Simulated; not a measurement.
A first try at a ladder of methods at one geometry of GeH4S2, SMILES S[S][GeH3], using the program's Python interface.

Contents of `geh4s2.xyz`:
```text
6

S    -0.93400   -1.99150    0.01420
S    -1.49970    0.02880    0.59400
Ge    0.53900    0.76290    0.22800
H    -1.23000   -1.67220   -1.34570
H     0.95420    0.52800   -1.26140
H     0.64830    2.29000    0.56940
```

`methods_geh4s2.py`
```python
"""One geometry of GeH4S2, method by method."""

import dft as az


def main() -> None:
    geh4s2 = az.Crystal.molecule_from_extxyz("geh4s2.xyz")

    calc = geh4s2.calculation().basis(gaussian="def2-SVP")

    methods = ["mp2", "ccsd", "ccsd_t"]
    reports = [calc.correlation(m).run().report for m in methods]
    print(f"Hartree-Fock reference {reports[0]['reference_energy_ev'] / 27.211386246:.6f} Ha")
    best = reports[-1]["free_energy_ev"] - reports[-1]["reference_energy_ev"]
    for method, each in zip(methods, reports):
        gained = each["free_energy_ev"] - each["reference_energy_ev"]
        print(f"{method:8s} total {each['free_energy_ev'] / 27.211386246:.6f} Ha  correlation {gained:9.4f} eV  ({100 * gained / best:.1f} % of the last)")


if __name__ == "__main__":
    main()
```

Output of `python methods_geh4s2.py`:
```text
Hartree-Fock reference -2871.628789 Ha
mp2      total -2872.105891 Ha  correlation  -12.9826 eV  (89.9 % of the last)
ccsd     total -2872.142735 Ha  correlation  -13.9852 eV  (96.9 % of the last)
ccsd_t   total -2872.159245 Ha  correlation  -14.4344 eV  (100.0 % of the last)
```

The script ran to its end, but the result can't be trusted. Why?

The fault: an atom is missing. The correction:

```diff
--- geh4s2.xyz
+++ geh4s2.xyz
@@ -1 +1 @@
-6
+7
@@ -8,0 +9 @@
+H     1.58360   -0.01390    1.15580
```

The mended script runs so:

Output of `python methods_geh4s2.py`:
```text
Hartree-Fock reference -2872.237398 Ha
mp2      total -2872.734870 Ha  correlation  -13.5369 eV  (89.7 % of the last)
ccsd     total -2872.775393 Ha  correlation  -14.6396 eV  (97.0 % of the last)
ccsd_t   total -2872.791936 Ha  correlation  -15.0898 eV  (100.0 % of the last)
```

Caveats:
- Total energies depend on the basis set; only differences at equal settings carry meaning.
- The geometry is a force-field or estimated start, not a minimum of this method, and the basis set is short of its limit. A lower total doesn't mark the better method: functionals have no common bound, and MP2 and coupled cluster aren't variational.
- Inner cores stay frozen; a filled d shell under the valence of the heavier atoms is correlated with it.
- Hardware and time: 13 s on 1 thread of Arm Neoverse V1, with other jobs on the host, peak memory 0.31 GiB.
